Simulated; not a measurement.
# Shell filling in a parabolic well with ω = 0.523 hartree*, N = 11 to 14

Which level does each new electron take in a parabolic well with ω = 0.523 hartree*, and at which counts is the dot hardest to charge further? Each count tries a few candidate levels and keeps the lowest.

The numbers are computed with a radial solver (version 2): non-relativistic spin-polarised Kohn-Sham, PBE, spherically averaged shells.

## (1) The model

```
well                     : a parabolic well with ω = 0.523 hartree*
functional               : PBE
levels                   : named by radial order: 1s, 1p, 1d, 2s, 1f and so on
units                    : effective atomic units, hartree* and bohr*
configuration carried in : 1s2 1p6 1d(up 2, down 0) (N = 10, energy 28.541809)
```

The runs follow, count by count.

## (2) N = 11

Trying: add 1d up. Settings:

```ini
kind = parabolic
xc = PBE
omega = 0.523  # hartree
z = 0  # e
electrons = 11
background = 0  # e
configuration = 1s2 1p6 1d(up 3, down 0)
```

The run is started by

```console
$ python run_model.py task.json out
```

task.json names the series; the program runs every candidate in turn, and a move starts from the lowest state found so far. In the records, mag is the spin moment and err the last SCF error; their hartree and bohr are effective units.

Main fields of the result record, rounded:

```text
{
  "status": "converged",
  "energy_total [hartree]": 33.3830531,
  "energy_kinetic [hartree]": 4.474911,
  "energy_external [hartree]": 12.70038,
  "energy_hartree [hartree]": 19.57656,
  "energy_xc [hartree]": -3.368797,
  "energy_background [hartree]": 0.0,
  "orbitals [level, occupation, hartree, mean radius in bohr]": [
    ["1s up", 1, 4.42549, 2.28287],
    ["1p up", 3, 4.67368, 2.78609],
    ["1d up", 3, 4.9684, 3.14619],
    ["1s down", 1, 4.45091, 2.2008],
    ["1p down", 3, 4.71734, 2.74385]
  ],
  "r2_mean [bohr^2]": 8.442103,
  "mag [bohr magneton]": 3,
  "err": 1.5e-09
}
```

Trying: add 1d down. Changed: configuration = 1s2 1p6 1d(up 2, down 1).

Result:

```text
{
  "status": "converged",
  "energy_total [hartree]": 33.4176074,
  "energy_kinetic [hartree]": 4.468853,
  "energy_external [hartree]": 12.7121,
  "energy_hartree [hartree]": 19.56787,
  "energy_xc [hartree]": -3.331217,
  "energy_background [hartree]": 0.0,
  "orbitals [level, occupation, hartree, mean radius in bohr]": [
    ["1s up", 1, 4.43208, 2.25852],
    ["1p up", 3, 4.68549, 2.77523],
    ["1d up", 2, 4.98246, 3.14351],
    ["1s down", 1, 4.4404, 2.23187],
    ["1p down", 3, 4.69971, 2.76163],
    ["1d down", 1, 4.99951, 3.13905]
  ],
  "r2_mean [bohr^2]": 8.449892,
  "mag [bohr magneton]": 1,
  "err": 1.3e-09
}
```

Trying: add 2s up. Changed: configuration = 1s2 1p6 1d(up 2, down 0) 2s(up 1, down 0).

Result:

```text
{
  "status": "converged",
  "energy_total [hartree]": 33.4756173,
  "energy_kinetic [hartree]": 4.479736,
  "energy_external [hartree]": 12.73313,
  "energy_hartree [hartree]": 19.60485,
  "energy_xc [hartree]": -3.342101,
  "energy_background [hartree]": 0.0,
  "orbitals [level, occupation, hartree, mean radius in bohr]": [
    ["1s up", 1, 4.43178, 2.29403],
    ["1p up", 3, 4.67743, 2.80503],
    ["1d up", 2, 4.9682, 3.16193],
    ["2s up", 1, 5.06164, 2.68036],
    ["1s down", 1, 4.4737, 2.31417],
    ["1p down", 3, 4.71564, 2.77709]
  ],
  "r2_mean [bohr^2]": 8.463874,
  "mag [bohr magneton]": 3,
  "err": 6.7e-10
}
```

Trying: move 1d up to 1d down: the same state as a run above.

Trying: move 1d up to 2s up: the same state as a run above.

| candidate | configuration | above the lowest (hartree*) |
| --- | --- | --- |
| add 1d up | 1s2 1p6 1d(up 3, down 0) | lowest |
| add 1d down | 1s2 1p6 1d(up 2, down 1) | 0.0346 |
| add 2s up | 1s2 1p6 1d(up 2, down 0) 2s(up 1, down 0) | 0.0926 |
| move 1d up to 1d down | 1s2 1p6 1d(up 2, down 1) | 0.0346 |
| move 1d up to 2s up | 1s2 1p6 1d(up 2, down 0) 2s(up 1, down 0) | 0.0926 |

Lowest: 1s2 1p6 1d(up 3, down 0).

## (3) 12 electrons

Trying: add 1d up. Settings:

```ini
kind = parabolic
xc = PBE
omega = 0.523  # hartree
z = 0  # e
electrons = 12
background = 0  # e
configuration = 1s2 1p6 1d(up 4, down 0)
```

Main fields of the result record, rounded:

```text
{
  "status": "converged",
  "energy_total [hartree]": 38.477663,
  "energy_kinetic [hartree]": 4.926031,
  "energy_external [hartree]": 14.55565,
  "energy_hartree [hartree]": 22.70969,
  "energy_xc [hartree]": -3.713713,
  "energy_background [hartree]": 0.0,
  "orbitals [level, occupation, hartree, mean radius in bohr]": [
    ["1s up", 1, 4.69601, 2.32554],
    ["1p up", 3, 4.93519, 2.83271],
    ["1d up", 4, 5.22031, 3.1931],
    ["1s down", 1, 4.72775, 2.22138],
    ["1p down", 3, 4.98909, 2.78052]
  ],
  "r2_mean [bohr^2]": 8.869049,
  "mag [bohr magneton]": 4,
  "err": 3.3e-10
}
```

Trying: add 1d down. Changed: configuration = 1s2 1p6 1d(up 3, down 1).

Result:

```text
{
  "status": "converged",
  "energy_total [hartree]": 38.5251734,
  "energy_kinetic [hartree]": 4.917937,
  "energy_external [hartree]": 14.5719,
  "energy_hartree [hartree]": 22.69756,
  "energy_xc [hartree]": -3.662225,
  "energy_background [hartree]": 0.0,
  "orbitals [level, occupation, hartree, mean radius in bohr]": [
    ["1s up", 1, 4.70161, 2.30303],
    ["1p up", 3, 4.94535, 2.82351],
    ["1d up", 3, 5.23228, 3.19128],
    ["1s down", 1, 4.71718, 2.25263],
    ["1p down", 3, 4.97156, 2.79861],
    ["1d down", 1, 5.26345, 3.18333]
  ],
  "r2_mean [bohr^2]": 8.878952,
  "mag [bohr magneton]": 2,
  "err": 8.1e-10
}
```

Trying: add 2s up. Changed: configuration = 1s2 1p6 1d(up 3, down 0) 2s(up 1, down 0).

Result:

```text
{
  "status": "converged",
  "energy_total [hartree]": 38.5698009,
  "energy_kinetic [hartree]": 4.930887,
  "energy_external [hartree]": 14.58839,
  "energy_hartree [hartree]": 22.73211,
  "energy_xc [hartree]": -3.681591,
  "energy_background [hartree]": 0.0,
  "orbitals [level, occupation, hartree, mean radius in bohr]": [
    ["1s up", 1, 4.70137, 2.33642],
    ["1p up", 3, 4.9382, 2.851],
    ["1d up", 3, 5.21968, 3.20769],
    ["2s up", 1, 5.31291, 2.70457],
    ["1s down", 1, 4.75087, 2.34012],
    ["1p down", 3, 4.98745, 2.81512]
  ],
  "r2_mean [bohr^2]": 8.888999,
  "mag [bohr magneton]": 4,
  "err": 8.2e-10
}
```

Trying: move 1d up to 1d down: the same state as a run above.

Trying: move 1d up to 2s up: the same state as a run above.

| candidate | configuration | above the lowest (hartree*) |
| --- | --- | --- |
| add 1d up | 1s2 1p6 1d(up 4, down 0) | lowest |
| add 1d down | 1s2 1p6 1d(up 3, down 1) | 0.0475 |
| add 2s up | 1s2 1p6 1d(up 3, down 0) 2s(up 1, down 0) | 0.0921 |
| move 1d up to 1d down | 1s2 1p6 1d(up 3, down 1) | 0.0475 |
| move 1d up to 2s up | 1s2 1p6 1d(up 3, down 0) 2s(up 1, down 0) | 0.0921 |

The series goes on from 1s2 1p6 1d(up 4, down 0).

From the same record, its empty bound levels (hartree) and its density (bohr, e/bohr³):

```text
empty: [["2s up", 5.3169], ["1f up", 5.5426], ["2p up", 5.6738], ["1d down", 5.2846], ["2s down", 5.3495], ["1f down", 5.61], ["2p down", 5.7074]]
r: [0.1191, 0.4185, 0.7178, 1.017, 1.316, 1.616, 1.915, 2.214, 2.514, 2.813, 3.112, 3.412, 3.711, 4.011, 4.31, 4.609, 4.909, 5.208, 5.507, 5.807]
n: [0.03764, 0.04017, 0.04515, 0.05172, 0.05867, 0.06455, 0.06786, 0.06743, 0.0627, 0.05403, 0.04269, 0.03058, 0.01969, 0.0113, 0.005819, 0.002695, 0.00112, 0.000418, 0.0001398, 4.152e-05]
```

## (4) N = 13

Trying: add 1d up. Settings:

```ini
kind = parabolic
xc = PBE
omega = 0.523  # hartree
z = 0  # e
electrons = 13
background = 0  # e
configuration = 1s2 1p6 1d(up 5, down 0)
```

Main fields of the result record, rounded:

```text
{
  "status": "converged",
  "energy_total [hartree]": 43.8226308,
  "energy_kinetic [hartree]": 5.355977,
  "energy_external [hartree]": 16.48712,
  "energy_hartree [hartree]": 26.04533,
  "energy_xc [hartree]": -4.06579,
  "energy_background [hartree]": 0.0,
  "orbitals [level, occupation, hartree, mean radius in bohr]": [
    ["1s up", 1, 4.96166, 2.36594],
    ["1p up", 3, 5.19275, 2.87742],
    ["1d up", 5, 5.46909, 3.23857],
    ["1s down", 1, 4.99905, 2.24098],
    ["1p down", 3, 5.25564, 2.81638]
  ],
  "r2_mean [bohr^2]": 9.273165,
  "mag [bohr magneton]": 5,
  "err": 1.4e-09
}
```

Trying: add 1d down. Changed: configuration = 1s2 1p6 1d(up 4, down 1).

Result:

```text
{
  "status": "converged",
  "energy_total [hartree]": 43.8812937,
  "energy_kinetic [hartree]": 5.346244,
  "energy_external [hartree]": 16.50733,
  "energy_hartree [hartree]": 26.03011,
  "energy_xc [hartree]": -4.002391,
  "energy_background [hartree]": 0.0,
  "orbitals [level, occupation, hartree, mean radius in bohr]": [
    ["1s up", 1, 4.96649, 2.34476],
    ["1p up", 3, 5.20165, 2.86939],
    ["1d up", 4, 5.47949, 3.23734],
    ["1s down", 1, 4.9885, 2.27247],
    ["1p down", 3, 5.23829, 2.83475],
    ["1d down", 1, 5.52274, 3.22665]
  ],
  "r2_mean [bohr^2]": 9.284533,
  "mag [bohr magneton]": 3,
  "err": 1.6e-09
}
```

Trying: add 2s up. Changed: configuration = 1s2 1p6 1d(up 4, down 0) 2s(up 1, down 0).

Result:

```text
{
  "status": "converged",
  "energy_total [hartree]": 43.9139603,
  "energy_kinetic [hartree]": 5.360961,
  "energy_external [hartree]": 16.51974,
  "energy_hartree [hartree]": 26.0621,
  "energy_xc [hartree]": -4.028839,
  "energy_background [hartree]": 0.0,
  "orbitals [level, occupation, hartree, mean radius in bohr]": [
    ["1s up", 1, 4.96624, 2.37651],
    ["1p up", 3, 5.19515, 2.89517],
    ["1d up", 4, 5.46812, 3.25219],
    ["2s up", 1, 5.56069, 2.72912],
    ["1s down", 1, 5.02247, 2.36497],
    ["1p down", 3, 5.25408, 2.85231]
  ],
  "r2_mean [bohr^2]": 9.291511,
  "mag [bohr magneton]": 5,
  "err": 1.2e-09
}
```

Trying: move 1d up to 1d down: the same state as a run above.

Trying: move 1d up to 2s up: the same state as a run above.

| candidate | configuration | above the lowest (hartree*) |
| --- | --- | --- |
| add 1d up | 1s2 1p6 1d(up 5, down 0) | lowest |
| add 1d down | 1s2 1p6 1d(up 4, down 1) | 0.0587 |
| add 2s up | 1s2 1p6 1d(up 4, down 0) 2s(up 1, down 0) | 0.0913 |
| move 1d up to 1d down | 1s2 1p6 1d(up 4, down 1) | 0.0587 |
| move 1d up to 2s up | 1s2 1p6 1d(up 4, down 0) 2s(up 1, down 0) | 0.0913 |

Kept: 1s2 1p6 1d(up 5, down 0).

## (5) Electron number 14

Trying: add 1d down. Settings:

```ini
kind = parabolic
xc = PBE
omega = 0.523  # hartree
z = 0  # e
electrons = 14
background = 0  # e
configuration = 1s2 1p6 1d(up 5, down 1)
```

Main fields of the result record, rounded:

```text
{
  "status": "converged",
  "energy_total [hartree]": 49.4831964,
  "energy_kinetic [hartree]": 5.755372,
  "energy_external [hartree]": 18.51804,
  "energy_hartree [hartree]": 29.55968,
  "energy_xc [hartree]": -4.349896,
  "energy_background [hartree]": 0.0,
  "orbitals [level, occupation, hartree, mean radius in bohr]": [
    ["1s up", 1, 5.22684, 2.38422],
    ["1p up", 3, 5.45428, 2.91338],
    ["1d up", 5, 5.72382, 3.28201],
    ["1s down", 1, 5.25464, 2.29131],
    ["1p down", 3, 5.50014, 2.8701],
    ["1d down", 1, 5.77759, 3.2691]
  ],
  "r2_mean [bohr^2]": 9.671495,
  "mag [bohr magneton]": 4,
  "err": 9.7e-10
}
```

Trying: add 2s up. Changed: configuration = 1s2 1p6 1d(up 5, down 0) 2s(up 1, down 0).

Result:

```text
{
  "status": "converged",
  "energy_total [hartree]": 49.5049761,
  "energy_kinetic [hartree]": 5.771623,
  "energy_external [hartree]": 18.52671,
  "energy_hartree [hartree]": 29.58907,
  "energy_xc [hartree]": -4.382426,
  "energy_background [hartree]": 0.0,
  "orbitals [level, occupation, hartree, mean radius in bohr]": [
    ["1s up", 1, 5.22656, 2.41466],
    ["1p up", 3, 5.44829, 2.93786],
    ["1d up", 5, 5.71338, 3.29561],
    ["2s up", 1, 5.80495, 2.75376],
    ["1s down", 1, 5.28881, 2.38872],
    ["1p down", 3, 5.5158, 2.88871]
  ],
  "r2_mean [bohr^2]": 9.676025,
  "mag [bohr magneton]": 6,
  "err": 4.6e-10
}
```

Trying: add 2s down. Changed: configuration = 1s2 1p6 1d(up 5, down 0) 2s(up 0, down 1).

Result:

```text
{
  "status": "converged",
  "energy_total [hartree]": 49.5408058,
  "energy_kinetic [hartree]": 5.777119,
  "energy_external [hartree]": 18.54274,
  "energy_hartree [hartree]": 29.57143,
  "energy_xc [hartree]": -4.350476,
  "energy_background [hartree]": 0.0,
  "orbitals [level, occupation, hartree, mean radius in bohr]": [
    ["1s up", 1, 5.24505, 2.49365],
    ["1p up", 3, 5.45328, 2.94037],
    ["1d up", 5, 5.71804, 3.28586],
    ["1s down", 1, 5.2638, 2.30856],
    ["1p down", 3, 5.50556, 2.89305],
    ["2s down", 1, 5.83758, 2.81278]
  ],
  "r2_mean [bohr^2]": 9.684393,
  "mag [bohr magneton]": 4,
  "err": 1.2e-09
}
```

Trying: move 1d down to 2s up: the same state as a run above.

Trying: move 1d down to 2s down: the same state as a run above.

Trying: move 1d up to 1d down. Changed: configuration = 1s2 1p6 1d(up 4, down 2).

Result:

```text
{
  "status": "converged",
  "energy_total [hartree]": 49.5230911,
  "energy_kinetic [hartree]": 5.749034,
  "energy_external [hartree]": 18.53193,
  "energy_hartree [hartree]": 29.54915,
  "energy_xc [hartree]": -4.307018,
  "energy_background [hartree]": 0.0,
  "orbitals [level, occupation, hartree, mean radius in bohr]": [
    ["1s up", 1, 5.23212, 2.3636],
    ["1p up", 3, 5.46341, 2.90525],
    ["1d up", 4, 5.73441, 3.28039],
    ["1s down", 1, 5.24588, 2.31828],
    ["1p down", 3, 5.48594, 2.88451],
    ["1d down", 2, 5.76071, 3.27431]
  ],
  "r2_mean [bohr^2]": 9.678747,
  "mag [bohr magneton]": 2,
  "err": 2.7e-10
}
```

Trying: move 1d up to 2s up. Changed: configuration = 1s2 1p6 1d(up 4, down 1) 2s(up 1, down 0).

Result:

```text
{
  "status": "converged",
  "energy_total [hartree]": 49.5666248,
  "energy_kinetic [hartree]": 5.764746,
  "energy_external [hartree]": 18.54914,
  "energy_hartree [hartree]": 29.57065,
  "energy_xc [hartree]": -4.317906,
  "energy_background [hartree]": 0.0,
  "orbitals [level, occupation, hartree, mean radius in bohr]": [
    ["1s up", 1, 5.23162, 2.396],
    ["1p up", 3, 5.45671, 2.93152],
    ["1d up", 4, 5.72292, 3.29557],
    ["2s up", 1, 5.80783, 2.76327],
    ["1s down", 1, 5.27722, 2.41727],
    ["1p down", 3, 5.49891, 2.90475],
    ["1d down", 1, 5.77011, 3.27521]
  ],
  "r2_mean [bohr^2]": 9.687735,
  "mag [bohr magneton]": 4,
  "err": 1.4e-09
}
```

| candidate | configuration | above the lowest (hartree*) |
| --- | --- | --- |
| add 1d down | 1s2 1p6 1d(up 5, down 1) | lowest |
| add 2s up | 1s2 1p6 1d(up 5, down 0) 2s(up 1, down 0) | 0.0218 |
| add 2s down | 1s2 1p6 1d(up 5, down 0) 2s(up 0, down 1) | 0.0576 |
| move 1d down to 2s up | 1s2 1p6 1d(up 5, down 0) 2s(up 1, down 0) | 0.0218 |
| move 1d down to 2s down | 1s2 1p6 1d(up 5, down 0) 2s(up 0, down 1) | 0.0576 |
| move 1d up to 1d down | 1s2 1p6 1d(up 4, down 2) | 0.0399 |
| move 1d up to 2s up | 1s2 1p6 1d(up 4, down 1) 2s(up 1, down 0) | 0.0834 |

The series goes on from 1s2 1p6 1d(up 5, down 1).

## (6) Collected

| N | configuration | unpaired | chemical potential (hartree*) | addition energy (hartree*) | rms radius (bohr*) |
| --- | --- | --- | --- | --- | --- |
| 11 | 1s2 1p6 1d(up 3, down 0) | 3 | 4.841 | 0.253 | 2.91 |
| 12 | 1s2 1p6 1d(up 4, down 0) | 4 | 5.095 | 0.250 | 2.98 |
| 13 | 1s2 1p6 1d(up 5, down 0) | 5 | 5.345 | 0.316 | 3.05 |
| 14 | 1s2 1p6 1d(up 5, down 1) | 4 | 5.661 | - | 3.11 |

Chemical potential E(N) - E(N-1); addition energy E(N+1) + E(N-1) - 2E(N).

Density of N = 14:

r (bohr*), 1000 × density and a bar:
```
     0.12      35.29 ################
     0.59      39.72 ##################
     1.06      48.93 ######################
     1.53      59.96 ##########################
     2.00      67.89 ##############################
     2.47      67.54 ##############################
     2.94      56.71 #########################
     3.41      38.63 #################
     3.88      20.53 #########
     4.34       8.28 ####
     4.81       2.56 #
     5.28       0.61 
     5.75       0.11 
     6.22       0.01
```

## (7) Summary of results

| quantity | value |
| --- | --- |
| closed shells at N | none in this range |
| largest addition energy | 0.316 hartree* at N = 13 (of N = 11 to 13) |
| most unpaired electrons | 5 at N = 13 |
| configuration at N = 14 | 1s2 1p6 1d(up 5, down 1) |

**Reading.** No closed-shell configuration falls in this range; the second difference peaks at N = 13, where a shell is half full. Among the lowest states kept at each count, up to 5 electrons are unpaired (N = 13), since exchange favours parallel spins. The model keeps every shell spherical, so real clusters and dots, which can deform, may order levels otherwise.
